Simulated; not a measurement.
# Ba3Sn3Ge: a trial structure relaxed

Aim: relax a trial structure of Ba3Sn3Ge and see where it ends.

Program: an electronic-structure code. Level of theory: DFT PBE, scalar-relativistic, plane waves, PAW. These are calculated values, not measurements.

## Step 1: The system as given

Symmetry: Pm-3m, No. 221, cubic system. The conventional cell has a = 6.050 Å, b = 6.050 Å, c = 6.050 Å, α = 90.00°, β = 90.00°, γ = 90.00°. Ba (site symmetry 4/mmm) has 4 Sn at 3.03 Å and 2 Ge at 3.03 Å as nearest neighbours. Sn (site symmetry 4/mmm) is surrounded by 4 Ba at 3.03 Å. Ge (site symmetry m-3m) has 6 Ba at 3.03 Å as nearest neighbours.

Structure file:

```
Ba Sn Ge
1.0
     6.05021    0.00000    0.00000
     0.00000    6.05021    0.00000
     0.00000    0.00000    6.05021
Ba Sn Ge
3 3 1
Cartesian
  0.0000 3.0251 0.0000
  0.0000 0.0000 3.0251
  3.0251 0.0000 0.0000
  3.0251 3.0251 0.0000
  0.0000 3.0251 3.0251
  3.0251 0.0000 3.0251
  0.0000 0.0000 0.0000
```

The cell is invented: species swapped into a database cell of Ca3PCl3 (Pm-3m, No. 221), with Ba on the Ca sites, Ge on the P sites and Sn on the Cl sites. Lengths come from tabulated atomic sizes and are only a guess.

## Step 2: The guess as it stands, on a coarse mesh

The input, input.yaml:

```yaml
crystal:
  lattice:
    - [6.05020641, 0.0, 0.0]
    - [0.0, 6.05020641, 0.0]
    - [0.0, 0.0, 6.05020641]
  atoms:
    - { symbol: Ba, position: [0.0, 0.5, 0.0] }
    - { symbol: Ba, position: [0.0, 0.0, 0.5] }
    - { symbol: Ba, position: [0.5, 0.0, 0.0] }
    - { symbol: Sn, position: [0.5, 0.5, 0.0] }
    - { symbol: Sn, position: [0.0, 0.5, 0.5] }
    - { symbol: Sn, position: [0.5, 0.0, 0.5] }
    - { symbol: Ge, position: [0.0, 0.0, 0.0] }
basis:
  ecutwfc: 420
kpoints:
  mp_grid: { grid: [4, 4, 4] }
hamiltonian:
  xc: pbe
scf:
  occupations: { method: gaussian, width: 0.1 }
  lower_state_search: "off"
output:
  forces: true
  stress: true
  eigenvalues: true
```

The run is started by

```sh
$ dft run input.yaml --threads 1 --pin off --max-ram 2048MiB --backend cpu --events-out ev --progress --plain --runs-dir out
```

Standard output, shortened:

```text
[...]
SCF converged after 9 iterations
Free energy (F): -40210.761626 eV
[...]
E sigma→0 (E₀):  -40210.718792 eV
Entropy (-TS):   -0.085667 eV (-12.238 meV/atom)
Fermi energy:    9.517293 eV
[...]
--- Forces (eV/Å), atoms counted from 1 ---
  atom   1  Ba     0.00000000     0.00000000    -0.00000000
  atom   2  Ba     0.00000000     0.00000000     0.00000000
  atom   3  Ba     0.00000000    -0.00000000    -0.00000000
  atom   4  Sn     0.00000000    -0.00000000    -0.00000000
  atom   5  Sn     0.00000000     0.00000000     0.00000000
  atom   6  Sn     0.00000000    -0.00000000    -0.00000000
  atom   7  Ge    -0.00000000    -0.00000000     0.00000000
[...]
--- Stress (GPa, compression-positive) ---
       15.624096       0.000000      -0.000000
        0.000000      15.624096       0.000000
       -0.000000       0.000000      15.624096
  P = ⅓ Tr σ = 15.6241 GPa (156.241 kbar)
--- Band table (eV; the first three rows and the last of 10) ---
[...]
```

It took 8.2 s on 1 thread of Arm Neoverse V2, shared host; peak memory 0.49 GiB.

From the probe: pressure 15.6 GPa, largest force 0.00 eV/Å, gap on this mesh none (metal). A guess like this is first relaxed loosely on the coarse mesh.

## Step 3: Coarse relaxation

Edit input.yaml of step 2 so:

```diff
@@ -26 +26,6 @@
   eigenvalues: true
+relax:
+  adjacent_minimum: "off"
+  f_tol: 0.04
+  max_steps: 70
+  cell: { stress_tol: 0.4 }
```

The run is started by

```sh
$ dft run input.yaml --threads 1 --pin off --max-ram 2048MiB --backend cpu --events-out ev --progress --plain --runs-dir out
```

Standard output:

```text
Warning: RAYON_NUM_THREADS=1 ignored (pool sized by the plan → 1); use --threads N
Engine: dft, aarch64-unknown-linux-gnu
Pseudopotentials: kind: paw
Pseudopotential: Ba, paw, valence charge 10, recommended cutoff 420 eV (normal), Ba.paw
Pseudopotential: Sn, paw, valence charge 14, recommended cutoff 420 eV (normal), Sn.paw
Pseudopotential: Ge, paw, valence charge 14, recommended cutoff 420 eV (normal), Ge.paw
Functional definition: PBE
  parameter kappa = 0.804
  parameter beta = 0.06672455060314922
  exchange = pbe_x(kappa = kappa, mu = beta*pi^2/3)
  correlation = pbe_c(beta = beta)
Crystal: 7 atoms, lattice volume = 221.468 Å³
Basis set: ecut = 420 eV, 4385 PW (Γ), exchange–correlation on 90×90×90 points (8 copies of the dense FFT grid, shifted against one another)
Bands: 52, of which v1, the nominal top of the filled ones, is band 43 counted from 1 (42 counted from 0)
Symmetry: 48 space group operations
Space group: Pm-3m (ITA 221), of the structure as read, at distance tolerance 6.1e-5 Å
k-points: 10 of 64
Non-local potential: Ba, projectors of the file, l = 0: 3, l = 1: 2, l = 2: 2, l = 3: 2
Non-local potential: Sn, projectors of the file, l = 0: 2, l = 1: 2, l = 2: 2, l = 3: 2
Non-local potential: Ge, projectors of the file, l = 0: 2, l = 1: 2, l = 2: 3, l = 3: 1
PAW form: soft (Blöchl's): semilocal exchange-correlation on the pseudo side does not see the compensation charge
PAW one-centre angular grid: Ba, 194 points (default); XC on 64 Gauss nodes
PAW one-centre angular grid: Sn, 590 points (default); XC on 64 Gauss nodes
PAW one-centre angular grid: Ge, 590 points (default); XC on 64 Gauss nodes
Initial density: superposition of atomic densities (neutral atoms: chi_scale 0, normalization atom), corrected by the library's trained network
Initial wavefunctions: pseudopotential atomic-orbital guess
Functional: x = pbe(κ = 0.804, μ = 0.2195149727645171), c = pbe(β = 0.06672455060314922)
SCF iter   1: F=—  HF=-40210.774121 eV  |F-HF|=—  |Δ(HF+E_count)|=         —  Δρ=2.98e-3  dr2=1.02e-1  ethr=1.77e-3  ⟨swp⟩=12.4  Hψ=2793  notcnv=0
preconditioner: auto → Kerker (q_TF=auto, 2.330 Å⁻¹)  [metal: Δε(μ)=0.025 eV  Ē_g=9.079 eV  σ=0.100 eV  W_gap=0.14  n_scr=56 (ndim 8)  ℏωp=15.8 eV  f_vac=0.010  D(μ)=17.29/eV (n_scr^D=202)]
SCF iter   2: F=—  HF=-40210.765442 eV  |F-HF|=—  |Δ(HF+E_count)|=   8.68e-3  Δρ=1.62e-3  dr2=2.15e-2  ethr=1.18e-4  ⟨swp⟩=1.1  Hψ=603  notcnv=0  defer=2
SCF iter   3: F=—  HF=-40210.762626 eV  |F-HF|=—  |Δ(HF+E_count)|=   2.82e-3  Δρ=7.52e-4  dr2=6.17e-3  ethr=2.50e-5  ⟨swp⟩=2.2  Hψ=624  notcnv=0  defer=2
SCF iter   4: F=—  HF=-40210.761721 eV  |F-HF|=—  |Δ(HF+E_count)|=   9.05e-4  Δρ=3.11e-4  dr2=4.17e-4  ethr=7.17e-6  ⟨swp⟩=2.0  Hψ=884  notcnv=0  defer=2
SCF iter   5: F=—  HF=-40210.761643 eV  |F-HF|=—  |Δ(HF+E_count)|=   7.85e-5  Δρ=1.49e-4  dr2=1.25e-4  ethr=4.85e-7  ⟨swp⟩=2.0  Hψ=906  notcnv=0  defer=2
SCF iter   6: F=—  HF=-40210.761635 eV  |F-HF|=—  |Δ(HF+E_count)|=   7.55e-6  Δρ=6.67e-5  dr2=2.57e-5  ethr=1.45e-7  ⟨swp⟩=2.0  Hψ=841  notcnv=0  defer=2
SCF iter   7: F=—  HF=-40210.761619 eV  |F-HF|=—  |Δ(HF+E_count)|=   1.60e-5  Δρ=3.02e-5  dr2=4.62e-6  ethr=2.99e-8  ⟨swp⟩=2.0  Hψ=881  notcnv=0  defer=4
SCF iter   8: F=—  HF=-40210.761625 eV  |F-HF|=—  |Δ(HF+E_count)|=   5.71e-6  Δρ=1.11e-5  dr2=5.15e-7  ethr=5.37e-9  ⟨swp⟩=2.0  Hψ=609  notcnv=0  defer=4
SCF iter   9: F=-40210.761626 eV  HF=-40210.761626 eV  |F-HF|=2.33e-8  |Δ(HF+E_count)|=   1.07e-6  Δρ=2.38e-6  dr2=1.83e-8  ethr=1.16e-10  ⟨swp⟩=11.7  Hψ=2445  notcnv=0
SCF 1 converged in 9 iterations: F = -40210.761626 eV  dr2 = 1.83e-8
relax step   1: F+E_penalty+E_count = -40210.76162596 eV  Δ(F+E_penalty+E_count) = +0.000e0 eV  max|allowed force component| = 8.452e-29 eV/Å  Δτ_max = 0.0000 Å  P = +15.624 GPa  Ω = 221.468 Å³  (9 SCF iters, dr2 threshold 1.00e-7 eV, accepted)
Crystal: 7 atoms, lattice volume = 255.462 Å³
Basis set: ecut = 420 eV, 4945 PW (Γ), exchange–correlation on 90×90×90 points (8 copies of the dense FFT grid, shifted against one another)
Initial density: handed on by an earlier stage of this run
Initial wavefunctions: those handed on with the density
iter 1 solved again at ethr=2.27e-3 eV; its pass at ethr=3.10e-3 eV (dr2=1.95e0 eV) is discarded
SCF iter   1: F=—  HF=-40213.381809 eV  |F-HF|=—  |Δ(HF+E_count)|=         —  Δρ=1.10e-2  dr2=2.01e0  ethr=2.27e-3  ⟨swp⟩=1.0  Hψ=3207  notcnv=0
preconditioner: auto → LDOS  [metal: Δε(μ)=0.028 eV  Ē_g=8.953 eV  σ=0.100 eV  W_gap=0.16  n_scr=56 (ndim 8)  ℏωp=14.7 eV  f_vac=0.023  D(μ)=12.49/eV (n_scr^D=122)  β→1.0]
SCF iter   2: F=—  HF=-40213.173918 eV  |F-HF|=—  |Δ(HF+E_count)|=   2.08e-1  Δρ=4.20e-3  dr2=1.43e-1  ethr=2.27e-3  ⟨swp⟩=2.3  Hψ=612  notcnv=0
SCF iter   3: F=—  HF=-40213.172307 eV  |F-HF|=—  |Δ(HF+E_count)|=   1.61e-3  Δρ=2.50e-3  dr2=2.83e-2  ethr=1.67e-4  ⟨swp⟩=2.1  Hψ=1060  notcnv=0  defer=5
SCF iter   4: F=—  HF=-40213.165184 eV  |F-HF|=—  |Δ(HF+E_count)|=   7.12e-3  Δρ=8.79e-4  dr2=4.07e-3  ethr=3.29e-5  ⟨swp⟩=2.0  Hψ=947  notcnv=0  defer=5
SCF iter   5: F=—  HF=-40213.164295 eV  |F-HF|=—  |Δ(HF+E_count)|=   8.89e-4  Δρ=1.83e-4  dr2=7.39e-5  ethr=4.73e-6  ⟨swp⟩=2.4  Hψ=917  notcnv=0  defer=5
SCF iter   6: F=—  HF=-40213.164324 eV  |F-HF|=—  |Δ(HF+E_count)|=   2.94e-5  Δρ=7.30e-5  dr2=2.42e-5  ethr=8.59e-8  ⟨swp⟩=2.8  Hψ=964  notcnv=0  defer=5
SCF iter   7: F=—  HF=-40213.164323 eV  |F-HF|=—  |Δ(HF+E_count)|=   9.65e-7  Δρ=2.47e-5  dr2=3.76e-6  ethr=2.81e-8  ⟨swp⟩=2.0  Hψ=883  notcnv=0  defer=5
SCF iter   8: F=-40213.164323 eV  HF=-40213.164323 eV  |F-HF|=4.57e-7  |Δ(HF+E_count)|=   1.58e-7  Δρ=1.02e-5  dr2=6.78e-7  ethr=8.14e-10  ⟨swp⟩=12.0  Hψ=2893  notcnv=0
SCF 2 converged in 8 iterations: F = -40213.164323 eV  dr2 = 6.78e-7
relax step   2: F+E_penalty+E_count = -40213.16432256 eV  Δ(F+E_penalty+E_count) = -2.403e0 eV  max|allowed force component| = 7.312e-29 eV/Å  Δτ_max = 0.0000 Å  P = +7.805 GPa  Ω = 255.462 Å³  energy of the carried Pulay correction = -2.992e-3 eV  (8 SCF iters, dr2 threshold 7.00e-7 eV, accepted)
Crystal: 7 atoms, lattice volume = 292.768 Å³
Basis set: ecut = 420 eV, 5743 PW (Γ), exchange–correlation on 90×90×90 points (8 copies of the dense FFT grid, shifted against one another)
iter 1 solved again at ethr=1.47e-3 eV; its pass at ethr=3.10e-3 eV (dr2=1.26e0 eV) is discarded
SCF iter   1: F=—  HF=-40214.505388 eV  |F-HF|=—  |Δ(HF+E_count)|=         —  Δρ=8.01e-3  dr2=1.31e0  ethr=1.47e-3  ⟨swp⟩=1.3  Hψ=3412  notcnv=0
preconditioner: auto → LDOS  [metal: Δε(μ)=0.008 eV  Ē_g=8.843 eV  σ=0.100 eV  W_gap=0.04  n_scr=56 (ndim 8)  ℏωp=13.7 eV  f_vac=0.029  D(μ)=14.41/eV (n_scr^D=122)  β→1.0]
SCF iter   2: F=—  HF=-40214.355239 eV  |F-HF|=—  |Δ(HF+E_count)|=   1.50e-1  Δρ=3.05e-3  dr2=8.81e-2  ethr=1.47e-3  ⟨swp⟩=2.7  Hψ=997  notcnv=0
SCF iter   3: F=—  HF=-40214.352629 eV  |F-HF|=—  |Δ(HF+E_count)|=   2.61e-3  Δρ=1.43e-3  dr2=1.55e-2  ethr=1.02e-4  ⟨swp⟩=2.6  Hψ=1007  notcnv=0  defer=4
SCF iter   4: F=—  HF=-40214.350238 eV  |F-HF|=—  |Δ(HF+E_count)|=   2.39e-3  Δρ=6.95e-4  dr2=1.40e-3  ethr=1.80e-5  ⟨swp⟩=2.1  Hψ=922  notcnv=0  defer=4
SCF iter   5: F=—  HF=-40214.349764 eV  |F-HF|=—  |Δ(HF+E_count)|=   4.74e-4  Δρ=2.01e-4  dr2=2.54e-4  ethr=1.63e-6  ⟨swp⟩=3.1  Hψ=1128  notcnv=0  defer=4
SCF iter   6: F=—  HF=-40214.349708 eV  |F-HF|=—  |Δ(HF+E_count)|=   5.65e-5  Δρ=8.37e-5  dr2=3.69e-5  ethr=2.95e-7  ⟨swp⟩=2.1  Hψ=927  notcnv=0  defer=4
SCF iter   7: F=—  HF=-40214.349700 eV  |F-HF|=—  |Δ(HF+E_count)|=   7.60e-6  Δρ=3.27e-5  dr2=8.23e-6  ethr=4.29e-8  ⟨swp⟩=2.1  Hψ=918  notcnv=0  defer=4
SCF iter   8: F=-40214.349699 eV  HF=-40214.349699 eV  |F-HF|=1.86e-7  |Δ(HF+E_count)|=   7.85e-7  Δρ=8.45e-6  dr2=4.48e-7  ethr=8.14e-10  ⟨swp⟩=12.3  Hψ=3352  notcnv=0
SCF 3 converged in 8 iterations: F = -40214.349699 eV  dr2 = 4.48e-7
relax step   3: F+E_penalty+E_count = -40214.34969898 eV  Δ(F+E_penalty+E_count) = -1.185e0 eV  max|allowed force component| = 1.856e-29 eV/Å  Δτ_max = 0.0000 Å  P = +2.830 GPa  Ω = 292.768 Å³  energy of the carried Pulay correction = -5.825e-3 eV  (8 SCF iters, dr2 threshold 7.00e-7 eV, accepted)
[... 13 lines left out ...]
relax step   4: F+E_penalty+E_count = -40214.61243133 eV  Δ(F+E_penalty+E_count) = -2.627e-1 eV  max|allowed force component| = 2.044e-29 eV/Å  Δτ_max = 0.0000 Å  P = +0.489 GPa  Ω = 319.214 Å³  energy of the carried Pulay correction = -7.601e-3 eV  (8 SCF iters, dr2 threshold 7.00e-7 eV, accepted)
[... 11 lines left out ...]
relax step   5: F+E_penalty+E_count = -40214.62189266 eV  Δ(F+E_penalty+E_count) = -9.461e-3 eV  max|allowed force component| = 2.846e-29 eV/Å  Δτ_max = 0.0000 Å  P = +0.030 GPa  Ω = 325.345 Å³  energy of the carried Pulay correction = -7.989e-3 eV  (6 SCF iters, dr2 threshold 5.97e-7 eV, accepted)
[... 14 lines left out ...]
relax step   6: F+E_penalty+E_count = -40214.68683654 eV  Δ(F+E_penalty+E_count) = -6.494e-2 eV  max|allowed force component| = 1.515e-29 eV/Å  Δτ_max = 0.0000 Å  P = +0.426 GPa  Ω = 325.345 Å³  stress off target by 4.26e-1 GPa  SCF on the basis re-selected at this cell (its energy is not comparable with the rows above)  (9 SCF iters)
[... 13 lines left out ...]
relax step   7: F+E_penalty+E_count = -40214.69592127 eV  Δ(F+E_penalty+E_count) = -9.085e-3 eV  max|allowed force component| = 3.159e-29 eV/Å  Δτ_max = 0.0000 Å  P = +0.093 GPa  Ω = 331.187 Å³  energy of the carried Pulay correction = -2.854e-4 eV  (7 SCF iters, dr2 threshold 4.54e-7 eV, accepted)
iter 1 solved again at ethr=4.16e-7 eV; its pass at ethr=3.10e-3 eV (dr2=3.58e-4 eV) is discarded
SCF iter   1: F=—  HF=-40214.690784 eV  |F-HF|=—  |Δ(HF+E_count)|=         —  Δρ=2.30e-4  dr2=7.85e-6  ethr=4.16e-7  ⟨swp⟩=3.1  Hψ=4232  notcnv=0
preconditioner: auto → LDOS  [metal: Δε(μ)=0.043 eV  Ē_g=8.884 eV  σ=0.100 eV  W_gap=0.24  n_scr=56 (ndim 8)  ℏωp=12.9 eV  f_vac=0.031  D(μ)=10.98/eV (n_scr^D=80)  β→1.0]
SCF iter   2: F=—  HF=-40214.696203 eV  |F-HF|=—  |Δ(HF+E_count)|=   5.42e-3  Δρ=1.11e-5  dr2=2.07e-6  ethr=9.13e-9  ⟨swp⟩=3.2  Hψ=920  notcnv=0
SCF iter   3: F=—  HF=-40214.696202 eV  |F-HF|=—  |Δ(HF+E_count)|=   1.54e-6  Δρ=6.07e-6  dr2=3.22e-7  ethr=2.41e-9  ⟨swp⟩=2.0  Hψ=598  notcnv=0
SCF iter   4: F=—  HF=-40214.696204 eV  |F-HF|=—  |Δ(HF+E_count)|=   2.06e-6  Δρ=3.49e-6  dr2=4.68e-8  ethr=3.75e-10  ⟨swp⟩=2.0  Hψ=925  notcnv=0
SCF iter   5: F=—  HF=-40214.696204 eV  |F-HF|=—  |Δ(HF+E_count)|=   5.31e-9  Δρ=1.12e-6  dr2=5.31e-9  ethr=5.44e-11  ⟨swp⟩=2.0  Hψ=923  notcnv=0
SCF iter   6: F=-40214.696204 eV  HF=-40214.696204 eV  |F-HF|=1.14e-9  |Δ(HF+E_count)|=   9.22e-9  Δρ=4.46e-7  dr2=1.43e-9  ethr=5.21e-12  ⟨swp⟩=8.6  Hψ=2193  notcnv=0
SCF 8 converged in 6 iterations: F = -40214.696204 eV  dr2 = 1.43e-9
relax step   8: F+E_penalty+E_count = -40214.69620393 eV  Δ(F+E_penalty+E_count) = -2.827e-4 eV  max|allowed force component| = 1.667e-29 eV/Å  Δτ_max = 0.0000 Å  P = +0.092 GPa  Ω = 331.187 Å³  stress off target by 9.17e-2 GPa  SCF on the basis re-selected at this cell (its energy is not comparable with the rows above)  (6 SCF iters)
basis re-selected at this cell: Δ(F+E_penalty+E_count) = -2.827e-4 eV, ΔP = -0.001 GPa vs the last step (what re-selecting the basis moved, of the pressure what is left beyond the Pulay correction that the steps carried, after the strain that the cell walked since its last selection, with what the two solves' SCF thresholds leave and, on support functions, any second-order correction that the steps lacked; it is no measure of the basis error at this ecutwfc). This SCF's stress stands 9.17e-2 GPa from its target on what of the cell is left free (relax.cell.stress_tol is 4.00e-1 GPa) and its largest allowed force component is 1.67e-29 eV/Å (relax.f_tol is 4.00e-2 eV/Å): within both
SCF converged after 6 iterations
Free energy (F): -40214.696204 eV
Harris-Foulkes:  -40214.696204 eV  (|F-HF|=1.14e-9)
Internal energy: -40214.641318 eV  (E = F + TS)
E sigma→0 (E₀):  -40214.668761 eV
Entropy (-TS):   -0.054886 eV (-7.841 meV/atom)
Fermi energy:    5.221877 eV
--- Per-component energies (eV) ---
  E_band       = -877.956175
  E_kinetic    = 1169.783570
  E_local      = -7908.124506  (includes V_loc(G=0)·N_el)
  E_nonlocal   = 488.505396
  E_hartree    = 3798.733572
  E_xc         = -1721.926095
  E_vxc        = -751.520753  (∫ρ·V_xc dr)
  E_paw        = -30098.969411  (= ΣΔE_a)
  E_vpaw       = -1474.068568  (= ΣTr[D̂ρ^β])
  E_aug_tail   = 0.000279  (compensation charges beyond the density's cutoff)
  E_ewald      = -5942.644122
  E_smearing   = -0.054886  (= −TS)
  E_closure    = 0.000000  (closes the sum)
  Σ components = -40214.696204   (vs F -40214.696204, Δ=0.00e0)
--- Forces (eV/Å), atoms counted from 1 ---
  atom   1  Ba    -0.00000000     0.00000000     0.00000000
  atom   2  Ba     0.00000000     0.00000000    -0.00000000
  atom   3  Ba    -0.00000000    -0.00000000     0.00000000
  atom   4  Sn    -0.00000000     0.00000000     0.00000000
  atom   5  Sn     0.00000000     0.00000000     0.00000000
  atom   6  Sn     0.00000000     0.00000000     0.00000000
  atom   7  Ge     0.00000000     0.00000000     0.00000000
  max |Σ_I F_I| component: 3.44e-29 eV/Å
--- Stress (GPa, compression-positive) ---
        0.091718       0.000000      -0.000000
        0.000000       0.091718      -0.000000
       -0.000000      -0.000000       0.091718
  P = ⅓ Tr σ = 0.0917 GPa (0.917 kbar)
--- Band table (eV; the first three rows and the last of 10) ---
  k-point 0: bands = ["-22.2519", "-22.2382", "-22.2382", "-18.6006", "-18.6006", "-18.5930", "-18.5930", "-18.5930", "-15.9648", "-15.9647", "-15.9647", "-15.9325", "-15.9325", "-15.9325", "-15.9286", "-15.9286", "-15.9286", "-15.8701", "-15.8681", "-15.8681", "-15.8455", "-15.8455", "-15.8455", "-7.6208", "-7.6208", "-7.6208", "-7.5446", "-7.5446", "-7.5446", "-7.4371", "-7.4371", "-7.4371", "-2.1489", "-1.5710", "-1.1615", "-1.1615", "4.6707", "4.6707", "4.6707", "5.8883", "5.8883", "5.8883", "6.0522", "6.0522", "6.0522", "6.4882", "6.4882", "6.4882", "6.7184", "6.7184", "6.7184", "8.2677"]
  k-point 1: bands = ["-22.2499", "-22.2397", "-22.2378", "-18.6010", "-18.6006", "-18.5930", "-18.5930", "-18.5930", "-15.9653", "-15.9652", "-15.9648", "-15.9325", "-15.9319", "-15.9319", "-15.9292", "-15.9292", "-15.9286", "-15.8712", "-15.8696", "-15.8686", "-15.8456", "-15.8456", "-15.8455", "-7.6088", "-7.6078", "-7.6078", "-7.5511", "-7.5485", "-7.5485", "-7.4701", "-7.4455", "-7.4455", "-2.0311", "-1.4615", "-1.1764", "-1.0292", "4.4437", "4.7120", "4.7120", "5.2415", "5.2605", "5.3928", "5.3928", "5.8852", "6.0017", "6.0017", "6.4160", "6.4160", "6.5875", "7.4149", "7.4149", "7.9798"]
  k-point 2: bands = ["-22.2467", "-22.2425", "-22.2375", "-18.6013", "-18.6006", "-18.5931", "-18.5931", "-18.5930", "-15.9658", "-15.9657", "-15.9647", "-15.9325", "-15.9306", "-15.9306", "-15.9306", "-15.9306", "-15.9286", "-15.8724", "-15.8711", "-15.8688", "-15.8456", "-15.8456", "-15.8455", "-7.5894", "-7.5894", "-7.5860", "-7.5575", "-7.5572", "-7.5572", "-7.5136", "-7.4544", "-7.4544", "-1.9055", "-1.3077", "-1.2313", "-0.8847", "4.2908", "4.5388", "4.6629", "4.8058", "4.8058", "5.0603", "5.0603", "5.5566", "6.0814", "6.0814", "6.1294", "6.1294", "6.7238", "7.6892", "8.7351", "8.7351"]
  k-point 9: bands = ["-22.2411", "-22.2411", "-22.2411", "-18.6017", "-18.6017", "-18.5931", "-18.5931", "-18.5931", "-15.9667", "-15.9667", "-15.9667", "-15.9309", "-15.9309", "-15.9309", "-15.9304", "-15.9304", "-15.9304", "-15.8747", "-15.8747", "-15.8747", "-15.8466", "-15.8452", "-15.8452", "-7.7064", "-7.6820", "-7.6820", "-7.6820", "-7.4509", "-7.4509", "-7.4509", "-7.4049", "-7.4049", "-1.4921", "-0.7708", "-0.7708", "-0.7708", "3.4338", "3.4338", "3.4338", "3.6525", "4.7761", "4.7761", "4.7761", "4.9753", "4.9753", "4.9753", "6.4552", "6.4552", "8.9758", "9.2158", "9.2158", "9.2158"]
--- Relaxed structure (6 steps of the walk, 6 accepted, 2 SCFs on fresh bases) ---
  F+E_penalty+E_count = -40214.69620393 eV   max|allowed force component| = 1.667e-29 eV/Å   (the final SCF, on the basis selected at the relaxed cell)
  cell:  # Å, volume = 331.1873 Å³
    - [6.918700899050398, -3.340284747296612e-33, -1.5407439555097887e-33]
    - [-1.1044004524845554e-32, 6.918700899050398, -2.5679065925163143e-34]
    - [-1.5407439555097887e-33, -2.5679065925163143e-34, 6.918700899050398]
  atoms:
    - { symbol: Ba, position: [4.7895943604852146e-46, 0.5, 6.548273539725879e-48] }
    - { symbol: Ba, position: [6.562385737395166e-46, -2.4529298126871126e-46, 0.5] }
    - { symbol: Ba, position: [0.5, -9.64761149754879e-47, -5.516586361630292e-48] }
    - { symbol: Sn, position: [0.5, 0.5, 4.1053665947016125e-48] }
    - { symbol: Sn, position: [-4.813328511110833e-46, 0.5, 0.5] }
    - { symbol: Sn, position: [0.5, 6.22941270981188e-47, 0.5] }
    - { symbol: Ge, position: [-6.18837454566756e-46, -1.0059770651722184e-47, 1.0787865401247262e-46] }
```

Wall time 86 s (1 thread of Arm Neoverse V2, shared host); peak memory 0.58 GiB.

Relaxation path:

```
step  E - E(step 1) (eV/cell)  largest force component (eV/Å)  pressure (GPa)  volume (Å³)
   1                   0.0000                          0.0000           15.62       221.47
   2                  -2.4027                          0.0000            7.81       255.46
   3                  -3.5881                          0.0000            2.83       292.77
   4                  -3.8508                          0.0000            0.49       319.21
   5                  -3.8603                          0.0000            0.03       325.35
   6                  -3.9252                          0.0000            0.43       325.35
   7                  -3.9343                          0.0000            0.09       331.19
   8                  -3.9346                          0.0000            0.09       331.19
```

Step 1 is the start. Steps 6, 8 each repeat the geometry before them on a plane-wave basis chosen anew, so the energy can jump there without any move.

|  | before | after | change |
| --- | --- | --- | --- |
| a (Å) | 6.050 | 6.919 | +14.4 % |
| b (Å) | 6.050 | 6.919 | +14.4 % |
| c (Å) | 6.050 | 6.919 | +14.4 % |
| volume (Å³/atom) | 31.64 | 47.31 | +49.5 % |
| shortest distance (Å) | 3.025 | 3.459 | +14.4 % |
| space group (0.01 Å) | Pm-3m | Pm-3m | same |

The run keeps the 48 symmetry operations of the start, so it could not have lowered the symmetry.

(Continued in part 2 of 2.)
